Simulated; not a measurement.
# Ba: one candidate structure, part 2 of 2

Where does Ba go from the start given, samarium (9R) type (R-3m, No. 166)?

DFT PBE, scalar-relativistic, plane waves, PAW. Earlier steps stand in the parts before.

## Step 4: Second relaxation

Contents of input.yaml:

```yaml
crystal:
  lattice:
    - [2.2422072063, 1.2945389341, 11.010787267]
    - [-2.2422072063, 1.2945389341, 11.010787267]
    - [0.0, -2.5890778683, 11.010787267]
  atoms:
    - { symbol: Ba, position: [0.0, 0.0, 0.0] }
    - { symbol: Ba, position: [0.2219875443, 0.2219875443, 0.2219875443] }
    - { symbol: Ba, position: [0.7780124557, 0.7780124557, 0.7780124557] }
basis:
  ecutwfc: 420
kpoints:
  mp_grid: { grid: [12, 12, 12] }
hamiltonian:
  xc: pbe
scf:
  occupations: { method: gaussian, width: 0.1 }
output:
  forces: true
  stress: true
  eigenvalues: true
relax:
  adjacent_minimum: "off"
  f_tol: 0.01
  max_steps: 80
  cell: { stress_tol: 0.05 }
```

Log:

```text
Warning: RAYON_NUM_THREADS=1 ignored (pool sized by the plan → 1); use --threads N
basis.fft_grid_basis auto: the FFT boxes are laid along the combinations [[1, 0, -1], [0, 1, -1], [0, 0, 1]] of the cell's own vectors, 4.484, 4.484 and 11.311 Å long. The dense box has 30×30×80 points. Along the cell's own vectors, as sized, it would have 80×80×80, 7.11 times as many. Of the 12 symmetry operations that the crystal satisfies within crystal.symmetry.tolerance (time reversal apart; of a slab, those that keep its plane) the dense box along the cell's own vectors carries 12, and the one as laid loses 8 of those. basis.fft_grid_basis: typed keeps the cell's own vectors: state it where this run's energies or levels are differenced outside the engine with another run's, or held beside a run that keeps those vectors.
Engine: dft, x86_64-unknown-linux-gnu
Pseudopotentials: kind: paw
Pseudopotential: Ba, paw, valence charge 10, recommended cutoff 420 eV (normal), Ba.paw
Functional definition: PBE
  parameter kappa = 0.804
  parameter beta = 0.06672455060314922
  exchange = pbe_x(kappa = kappa, mu = beta*pi^2/3)
  correlation = pbe_c(beta = beta)
Crystal: 3 atoms, lattice volume = 191.761 Å³
Basis set: ecut = 420 eV, 3787 PW (Γ), FFT grids on a1−a3, a2−a3, a3, exchange–correlation on 60×60×160 points (8 copies of the dense FFT grid, shifted against one another)
Bands: 19, of which v1, the nominal top of the filled ones, is band 15 counted from 1 (14 counted from 0)
Symmetry: 12 space group operations
Space group: R-3m (ITA 166), of the structure as read, at distance tolerance 5.8e-5 Å
k-points: 189 of 1728
Non-local potential: Ba, projectors of the file, l = 0: 3, l = 1: 2, l = 2: 2, l = 3: 2
PAW form: soft (Blöchl's): semilocal exchange-correlation on the pseudo side does not see the compensation charge
PAW one-centre angular grid: Ba, 194 points (default); XC on 64 Gauss nodes
Initial density: superposition of atomic densities (neutral atoms: chi_scale 0, normalization atom), corrected by the library's trained network
Initial wavefunctions: pseudopotential atomic-orbital guess
Functional: x = pbe(κ = 0.804, μ = 0.2195149727645171), c = pbe(β = 0.06672455060314922)
SCF iter   1: F=—  HF=-17848.584119 eV  |F-HF|=—  |Δ(HF+E_count)|=         —  Δρ=1.54e-3  dr2=1.06e-2  ethr=1.77e-3  ⟨swp⟩=6.2  Hψ=19749  notcnv=0
preconditioner: auto → Kerker (q_TF=auto, 2.003 Å⁻¹)  [metal: Δε(μ)=0.012 eV  Ē_g=1.424 eV  σ=0.100 eV  W_gap=0.07  n_scr=30 (ndim 8)  ℏωp=6.6 eV  f_vac=0.000  D(μ)=5.00/eV (n_scr^D=36)]
SCF iter   2: F=—  HF=-17848.583222 eV  |F-HF|=—  |Δ(HF+E_count)|=   8.97e-4  Δρ=1.10e-3  dr2=5.68e-3  ethr=3.53e-5  ⟨swp⟩=2.2  Hψ=7422  notcnv=0
SCF iter   3: F=—  HF=-17848.582500 eV  |F-HF|=—  |Δ(HF+E_count)|=   7.22e-4  Δρ=2.86e-4  dr2=4.18e-4  ethr=1.89e-5  ⟨swp⟩=1.0  Hψ=3599  notcnv=0
SCF iter   4: F=—  HF=-17848.582447 eV  |F-HF|=—  |Δ(HF+E_count)|=   5.32e-5  Δρ=8.92e-5  dr2=1.04e-5  ethr=1.39e-6  ⟨swp⟩=2.4  Hψ=4743  notcnv=0
SCF iter   5: F=—  HF=-17848.582487 eV  |F-HF|=—  |Δ(HF+E_count)|=   4.00e-5  Δρ=1.46e-5  dr2=4.99e-7  ethr=3.47e-8  ⟨swp⟩=2.6  Hψ=6237  notcnv=0
SCF iter   6: F=-17848.582487 eV  HF=-17848.582487 eV  |F-HF|=9.09e-9  |Δ(HF+E_count)|=   1.31e-7  Δρ=3.06e-6  dr2=4.40e-8  ethr=3.33e-10  ⟨swp⟩=7.5  Hψ=21293  notcnv=0
SCF 1 converged in 6 iterations: F = -17848.582487 eV  dr2 = 4.40e-8
relax step   1: F+E_penalty+E_count = -17848.58248696 eV  Δ(F+E_penalty+E_count) = +0.000e0 eV  max|allowed force component| = 6.662e-4 eV/Å  Δτ_max = 0.0000 Å  P = -0.001 GPa  Ω = 191.761 Å³  (6 SCF iters, dr2 threshold 1.00e-7 eV, accepted)
Initial density: handed on by an earlier stage of this run
Initial wavefunctions: pseudopotential atomic-orbital guess (no wavefunctions were taken with the density)
iter 1 solved again at ethr=3.46e-8 eV; its pass at ethr=3.10e-3 eV (dr2=1.04e-5 eV) is discarded
SCF iter   1: F=—  HF=-17848.582452 eV  |F-HF|=—  |Δ(HF+E_count)|=         —  Δρ=2.97e-6  dr2=4.34e-8  ethr=3.46e-8  ⟨swp⟩=4.3  Hψ=33124  notcnv=0
preconditioner: auto → Kerker (q_TF=auto, 2.003 Å⁻¹)  [metal: Δε(μ)=0.008 eV  Ē_g=1.421 eV  σ=0.100 eV  W_gap=0.05  n_scr=30 (ndim 8)  ℏωp=6.6 eV  f_vac=0.000  D(μ)=5.07/eV (n_scr^D=36)]
SCF iter   2: F=—  HF=-17848.582487 eV  |F-HF|=—  |Δ(HF+E_count)|=   3.53e-5  Δρ=2.13e-6  dr2=2.05e-8  ethr=1.45e-10  ⟨swp⟩=2.1  Hψ=6347  notcnv=0
SCF iter   3: F=—  HF=-17848.582487 eV  |F-HF|=—  |Δ(HF+E_count)|=  8.95e-10  Δρ=4.28e-7  dr2=5.16e-10  ethr=6.85e-11  ⟨swp⟩=2.0  Hψ=4213  notcnv=0
SCF iter   4: F=—  HF=-17848.582487 eV  |F-HF|=—  |Δ(HF+E_count)|=  4.37e-11  Δρ=1.84e-7  dr2=1.21e-10  ethr=1.72e-12  ⟨swp⟩=2.4  Hψ=6550  notcnv=0
SCF iter   5: F=-17848.582487 eV  HF=-17848.582487 eV  |F-HF|=7.28e-12  |Δ(HF+E_count)|=  7.28e-12  Δρ=6.69e-8  dr2=2.47e-11  ethr=1.00e-12  ⟨swp⟩=6.1  Hψ=17020  notcnv=0
SCF 2 converged in 5 iterations: F = -17848.582487 eV  dr2 = 2.47e-11
relax step   2: F+E_penalty+E_count = -17848.58248697 eV  Δ(F+E_penalty+E_count) = -1.129e-8 eV  max|allowed force component| = 7.200e-4 eV/Å  Δτ_max = 0.0000 Å  P = -0.001 GPa  Ω = 191.761 Å³  stress off target by 1.25e-3 GPa  SCF on the basis re-selected at this cell (its energy is not comparable with the rows above)  (5 SCF iters)
basis re-selected at this cell: Δ(F+E_penalty+E_count) = -1.129e-8 eV, ΔP = -0.000 GPa vs the last step (what re-selecting the basis moved, of the pressure what is left beyond the Pulay correction that the steps carried, after the strain that the cell walked since its last selection, with what the two solves' SCF thresholds leave and, on support functions, any second-order correction that the steps lacked; it is no measure of the basis error at this ecutwfc). This SCF's stress stands 1.25e-3 GPa from its target on what of the cell is left free (relax.cell.stress_tol is 5.00e-2 GPa) and its largest allowed force component is 7.20e-4 eV/Å (relax.f_tol is 1.00e-2 eV/Å): within both
SCF converged after 5 iterations
Free energy (F): -17848.582487 eV
Harris-Foulkes:  -17848.582487 eV  (|F-HF|=7.28e-12)
Internal energy: -17848.557138 eV  (E = F + TS)
E sigma→0 (E₀):  -17848.569812 eV
Entropy (-TS):   -0.025349 eV (-8.450 meV/atom)
Fermi energy:    5.776597 eV
--- Per-component energies (eV) ---
  E_band       = -258.100725
  E_kinetic    = 498.934875
  E_local      = -1142.967849  (includes V_loc(G=0)·N_el)
  E_nonlocal   = 171.309466
  E_hartree    = 361.185752
  E_xc         = -499.310161
  E_vxc        = -400.440046  (∫ρ·V_xc dr)
  E_paw        = -15677.485459  (= ΣΔE_a)
  E_vpaw       = -107.308607  (= ΣTr[D̂ρ^β])
  E_aug_tail   = -0.000005  (compensation charges beyond the density's cutoff)
  E_ewald      = -1560.223755
  E_smearing   = -0.025349  (= −TS)
  E_closure    = 0.000000  (closes the sum)
  Σ components = -17848.582487   (vs F -17848.582487, Δ=0.00e0)
--- Forces (eV/Å), atoms counted from 1 ---
  atom   1  Ba    -0.00000000     0.00000000    -0.00000000
  atom   2  Ba     0.00000000     0.00000000    -0.00071998
  atom   3  Ba    -0.00000000    -0.00000000     0.00071998
  max |Σ_I F_I| component: 3.25e-19 eV/Å
--- Stress (GPa, compression-positive) ---
       -0.001255       0.000000       0.000000
       -0.000000      -0.001255      -0.000000
        0.000000      -0.000000       0.000124
  P = ⅓ Tr σ = -0.0008 GPa (-0.008 kbar)
--- Band table (eV; the first three rows and the last of 189) ---
  k-point 0: bands = ["-23.1466", "-23.1207", "-23.1152", "-8.4437", "-8.4420", "-8.1570", "-8.1570", "-8.1511", "-8.1511", "-8.1101", "-8.1101", "-8.1097", "2.9894", "4.4073", "4.4124", "6.5687", "6.6094", "7.4267", "7.4267"]
  k-point 1: bands = ["-23.1443", "-23.1195", "-23.1136", "-8.4488", "-8.4290", "-8.1800", "-8.1686", "-8.1637", "-8.1571", "-8.1351", "-8.1137", "-8.1132", "3.0988", "4.4610", "4.5573", "6.4845", "6.5388", "7.2662", "7.2890"]
  k-point 2: bands = ["-23.1381", "-23.1159", "-23.1096", "-8.4456", "-8.4163", "-8.2397", "-8.2130", "-8.2002", "-8.1812", "-8.1734", "-8.1240", "-8.1235", "3.4091", "4.6673", "4.8780", "6.2939", "6.3661", "6.9065", "7.0226"]
  k-point 188: bands = ["-23.1397", "-23.1345", "-23.1083", "-8.5466", "-8.2288", "-8.2207", "-8.1685", "-8.1685", "-8.1284", "-8.1284", "-8.1214", "-8.1214", "3.4470", "3.4489", "4.8056", "6.7581", "7.0364", "7.0374", "7.4231"]
--- Relaxed structure (1 steps of the walk, 1 accepted, 1 SCFs on fresh bases) ---
  F+E_penalty+E_count = -17848.58248697 eV   max|allowed force component| = 7.200e-4 eV/Å   (the final SCF, on the basis selected at the relaxed cell)
  cell:  # Å, volume = 191.7611 Å³
    - [2.2422072062974965, 1.2945389341181128, 11.010787267001959]
    - [-2.2422072062974965, 1.2945389341181128, 11.010787267001959]
    - [0.0, -2.589077868286223, 11.010787266996081]
  atoms:
    - { symbol: Ba, position: [0.0, 0.0, 0.0] }
    - { symbol: Ba, position: [0.22198754430000003, 0.22198754430000003, 0.22198754430000006] }
    - { symbol: Ba, position: [0.7780124557000001, 0.7780124557000001, 0.7780124557000001] }
```

Wall time 53 s (1 thread of an x86-64 CPU, shared host); peak memory 0.91 GiB.

Step by step:

| step | E - E(step 1) (eV/cell) | largest force component (eV/Å) | pressure (GPa) | volume (Å³) |
| --- | --- | --- | --- | --- |
| 1 | 0.0000 | 0.0007 | 0.00 | 191.76 |
| 2 | 0.0000 | 0.0007 | 0.00 | 191.76 |

Step 1 is the start. Step 2 repeats the geometry before it on a plane-wave basis chosen anew for that cell, so its energy need not be comparable with the rows above.

Lengths and angles in the start's conventional setting:

|  | before | after | change |
| --- | --- | --- | --- |
| a (Å) | 4.484 | 4.484 | 0.0 % |
| b (Å) | 4.484 | 4.484 | 0.0 % |
| c (Å) | 33.032 | 33.032 | 0.0 % |
| volume (Å³/atom) | 63.92 | 63.92 | 0.0 % |
| shortest distance (Å) | 4.479 | 4.479 | 0.0 % |
| space group (0.01 Å) | R-3m | R-3m | same |

The run keeps the 12 symmetry operations of the start, so it could not have lowered the symmetry.

## Step 5: Results

What follows sums up all 2 parts. Changes of volume or cell count from the first structure of part 1.

```
           quantity                                                                        value
cell (conventional)  a = 4.484 Å, b = 4.484 Å, c = 33.032 Å, α = 90.00°, β = 90.00°, γ = 120.00°
        space group                                                               R-3m (No. 166)
             volume                                                                63.92 Å³/atom
    gap on the mesh                                                                 none (metal)
```

The space group stayed R-3m, and from the first guess the volume went from 75.52 to 63.92 Å³/atom.
